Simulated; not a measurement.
# SnGe3O8: properties of a relaxed candidate

The task, for SnGe3O8: get the carriers' masses.

Computed with an electronic-structure code (DFT PBE, scalar-relativistic, plane waves, PAW, unless a step's input says otherwise).

**1. The starting structure**

The structure is orthorhombic, space group Cmmm (No. 65). Conventional cell: a = 6.420 Å, b = 6.513 Å, c = 5.991 Å, α = 90.00°, β = 90.00°, γ = 90.00°. Sn (site symmetry mmm) has 6 O at 2.04 to 2.08 Å in its first shell of neighbours. Ge (site symmetry mm2) has 6 O at 1.93 to 1.94 Å in its first shell of neighbours. Around Ge (site symmetry mmm) lie 6 O at 1.90 to 2.00 Å. O (site symmetry m) has 2 Ge at 1.90 to 1.93 Å and 1 Sn at 2.04 Å in its first shell of neighbours. O (site symmetry m2m) has 3 Ge at 1.93 to 2.00 Å in its first shell of neighbours. O (site symmetry m2m) is surrounded by 2 Ge at 1.94 Å and 1 Sn at 2.08 Å.

As a file:

```cif
data_structure
_symmetry_space_group_name_H-M 'Cmmm'
_symmetry_Int_Tables_number 65
_cell_length_a 6.4204
_cell_length_b 6.5127
_cell_length_c 5.9915
_cell_angle_alpha 90.000
_cell_angle_beta 90.000
_cell_angle_gamma 90.000
_cell_volume 250.53
loop_
_atom_site_label
_atom_site_type_symbol
_atom_site_symmetry_multiplicity
_atom_site_Wyckoff_symbol
_atom_site_fract_x
_atom_site_fract_y
_atom_site_fract_z
_atom_site_occupancy
Sn1 Sn 2 c 0.50000 0.00000 0.50000 1
Ge1 Ge 4 k 0.00000 0.00000 0.75670 1
Ge2 Ge 2 b 0.50000 0.00000 0.00000 1
O1 O 8 o 0.69905 0.00000 0.76598 1
O2 O 4 i 0.50000 0.69331 0.00000 1
O3 O 4 j 0.50000 0.68129 0.50000 1
```

The cell was relaxed beforehand at this level, from a generated guess; it is a trial structure. At a tolerance of 0.02 Å it has space group Cmmm (No. 65); it has 10.44 Å³/atom, an uncorrected energy of -1.56 eV/atom over the elements and, on its mesh, gap 0.88 eV.

**2. Band edges anywhere in the zone**

input.yaml reads:

```yaml
crystal:
  lattice:
    - [3.2102152882, -3.2563647274, 0.0]
    - [3.2102152882, 3.2563647274, 0.0]
    - [0.0, 0.0, 5.9914856252]
  atoms:
    - { symbol: Sn, position: [0.5, 0.5, 0.5] }
    - { symbol: Ge, position: [0.0, 0.0, 0.7566974574] }
    - { symbol: Ge, position: [0.0, 0.0, 0.2433025426] }
    - { symbol: Ge, position: [0.5, 0.5, 0.0] }
    - { symbol: O, position: [0.6990526899, 0.6990526899, 0.7659838192] }
    - { symbol: O, position: [0.6990526899, 0.6990526899, 0.2340161808] }
    - { symbol: O, position: [0.8066876671, 0.1933123329, 0.0] }
    - { symbol: O, position: [0.8187079822, 0.1812920178, 0.5] }
    - { symbol: O, position: [0.3009473101, 0.3009473101, 0.7659838192] }
    - { symbol: O, position: [0.3009473101, 0.3009473101, 0.2340161808] }
    - { symbol: O, position: [0.1933123329, 0.8066876671, 0.0] }
    - { symbol: O, position: [0.1812920178, 0.8187079822, 0.5] }
basis:
  ecutwfc: 420
kpoints:
  mp_grid: { grid: [6, 6, 6] }
  band_path: { path: [VBM, CBM], npoints: 2 }
hamiltonian:
  xc: pbe
scf:
  occupations: { method: gaussian, width: 0.02 }
output:
  forces: false
  stress: false
  eigenvalues: true
checkpoint:
  read: start.run
  write: ck
  compress: false
  write_wavefunctions: false
  write_every: 100000
```

The run is started by

```bash
dft run input.yaml --threads 1 --pin off --max-ram 2560MiB --backend cpu --events-out ev --progress --plain --runs-dir out
```

The log of the run, cut to the lines that bear on the results:

```text
[...]
SCF converged after 2 iterations
Free energy (F): -23447.595767 eV
[...]
E sigma→0 (E₀):  -23447.595767 eV
Fermi energy:    9.876751 eV
[...]
--- Band table (eV; the first three rows and the last of 52) ---
[...]
```

Wall time 71 s (1 thread of Intel Xeon at 2.50GHz (Skylake/Cascade Lake), shared host); peak memory 0.59 GiB.

start.run is the saved state of the run that this one goes on from.

**3. Eigenvalues a small step from each edge**

Changes to input.yaml since step 2:

```diff
@@ -22,3 +22,2 @@
   mp_grid: { grid: [6, 6, 6] }
-  band_path: { path: [VBM, CBM], npoints: 2 }
 hamiltonian:
@@ -31,2 +30,35 @@
   eigenvalues: true
+  eigenstates:
+    kpoints:
+      - [0.0, 0.0, 0.0]
+      - [0.010218433, 0.010218433, 0.0]
+      - [-0.010218433, -0.010218433, 0.0]
+      - [-0.010365331, 0.010365331, 0.0]
+      - [0.010365331, -0.010365331, 0.0]
+      - [0.0, 0.0, 0.019071491]
+      - [0.0, 0.0, -0.019071491]
+      - [-0.000103873, 0.014554919, 0.0]
+      - [0.000103873, -0.014554919, 0.0]
+      - [0.007225523, 0.007225523, 0.013485581]
+      - [-0.007225523, -0.007225523, -0.013485581]
+      - [-0.007329396, 0.007329396, 0.013485581]
+      - [0.007329396, -0.007329396, -0.013485581]
+      - [-8.4812e-05, 0.011884041, 0.011010931]
+      - [8.4812e-05, -0.011884041, -0.011010931]
+      - [0.0, 0.0, 0.0]
+      - [0.010218433, 0.010218433, 0.0]
+      - [-0.010218433, -0.010218433, 0.0]
+      - [-0.010365331, 0.010365331, 0.0]
+      - [0.010365331, -0.010365331, 0.0]
+      - [0.0, 0.0, 0.019071491]
+      - [0.0, 0.0, -0.019071491]
+      - [-0.000103873, 0.014554919, 0.0]
+      - [0.000103873, -0.014554919, 0.0]
+      - [0.007225523, 0.007225523, 0.013485581]
+      - [-0.007225523, -0.007225523, -0.013485581]
+      - [-0.007329396, 0.007329396, 0.013485581]
+      - [0.007329396, -0.007329396, -0.013485581]
+      - [-8.4812e-05, 0.011884041, 0.011010931]
+      - [8.4812e-05, -0.011884041, -0.011010931]
+    e_range: [-2.376038, 2.376038]
 checkpoint:
```

The run is started by

```bash
dft run input.yaml --threads 1 --pin off --max-ram 2560MiB --backend cpu --events-out ev --progress --plain --runs-dir out
```

The log of the run, cut to the lines that bear on the results:

```text
Warning: checkpoint.read: basis.xc_grid differs: saved 2, current 1 (points along each axis for each point of the dense box; where the key is left out runs that use forces, runs that use the stress, dielectric runs by a finite field, finite-displacement phonons, runs of [...]
Warning: RAYON_NUM_THREADS=1 ignored (pool sized by the plan → 1); use --threads N
[...]
Pseudopotentials: kind: paw
Pseudopotential: Sn, paw, valence charge 14, recommended cutoff 420 eV (normal), Sn.paw
Pseudopotential: Ge, paw, valence charge 14, recommended cutoff 420 eV (normal), Ge.paw
Pseudopotential: O, paw, valence charge 6, recommended cutoff 420 eV (normal), O.paw
Functional definition: PBE
[...]
Crystal: 12 atoms, lattice volume = 125.266 Å³
Basis set: ecut = 420 eV, 2465 PW (Γ)
Bands: 64, of which v1, the nominal top of the filled ones, is band 52 counted from 1 (51 counted from 0)
Symmetry: 8 space group operations
Space group: Cmmm (ITA 65), of the structure as read, at distance tolerance 5.0e-5 Å
k-points: 52 of 216
[...]
SCF iter   1: F=—  HF=-23447.595767 eV  |F-HF|=—  |Δ(HF+E_count)|=         —  Δρ=8.91e-6  dr2=7.89e-8  ethr=2.65e-8  ⟨swp⟩=3.6  Hψ=23113  notcnv=0
[...]
SCF iter   2: F=-23447.595767 eV  HF=-23447.595767 eV  |F-HF|=3.10e-9  |Δ(HF+E_count)|=   1.71e-7  Δρ=3.39e-6  dr2=1.18e-8  ethr=7.59e-11  ⟨swp⟩=6.4  Hψ=9452  notcnv=0
[...]
NSCF: frozen V_eff on 30 k-points
SCF converged after 2 iterations
Free energy (F): -23447.595767 eV
[...]
E sigma→0 (E₀):  -23447.595767 eV
Fermi energy:    9.876751 eV
[...]
--- Band table (eV; the first three rows and the last of 52) ---
[...]
```

It took 49 s on 1 thread of Intel Xeon at 2.50GHz (Skylake/Cascade Lake), shared host; peak memory 0.58 GiB.

The search puts the valence top at k = (0.000, 0.000, 0.000) and the conduction bottom at (0.000, 0.000, 0.000), 0.88 eV apart.

Effective masses from the curvature, by central differences over 0.02 1/Å, in electron masses along Cartesian directions (n/a: flat, of the wrong sign, or not an extremum):

```
 carrier  band     x     y     z  [110]  [101]  [011]  [111]
    hole    52  1.19  1.31  2.04   1.24   1.50   1.59   1.43
electron    53  0.19  0.20  0.17   0.19   0.18   0.19   0.19
```

Spin-orbit coupling is left out. With atoms this heavy it can split or remix the bands at the edges, so these masses can change.

**4. Outcome**

```
                                     quantity                                         value
                            gap over the zone                               0.88 eV, direct
valence top, conduction bottom (fractional k)  (0.000, 0.000, 0.000), (0.000, 0.000, 0.000)
                                  hole masses  1.19 to 2.04 m0 along the directions sampled
                              electron masses  0.17 to 0.20 m0 along the directions sampled
```

The curvatures give 0.17 to 0.20 m0 for electrons and 1.19 to 2.04 m0 for holes. These cover the sampled directions only.
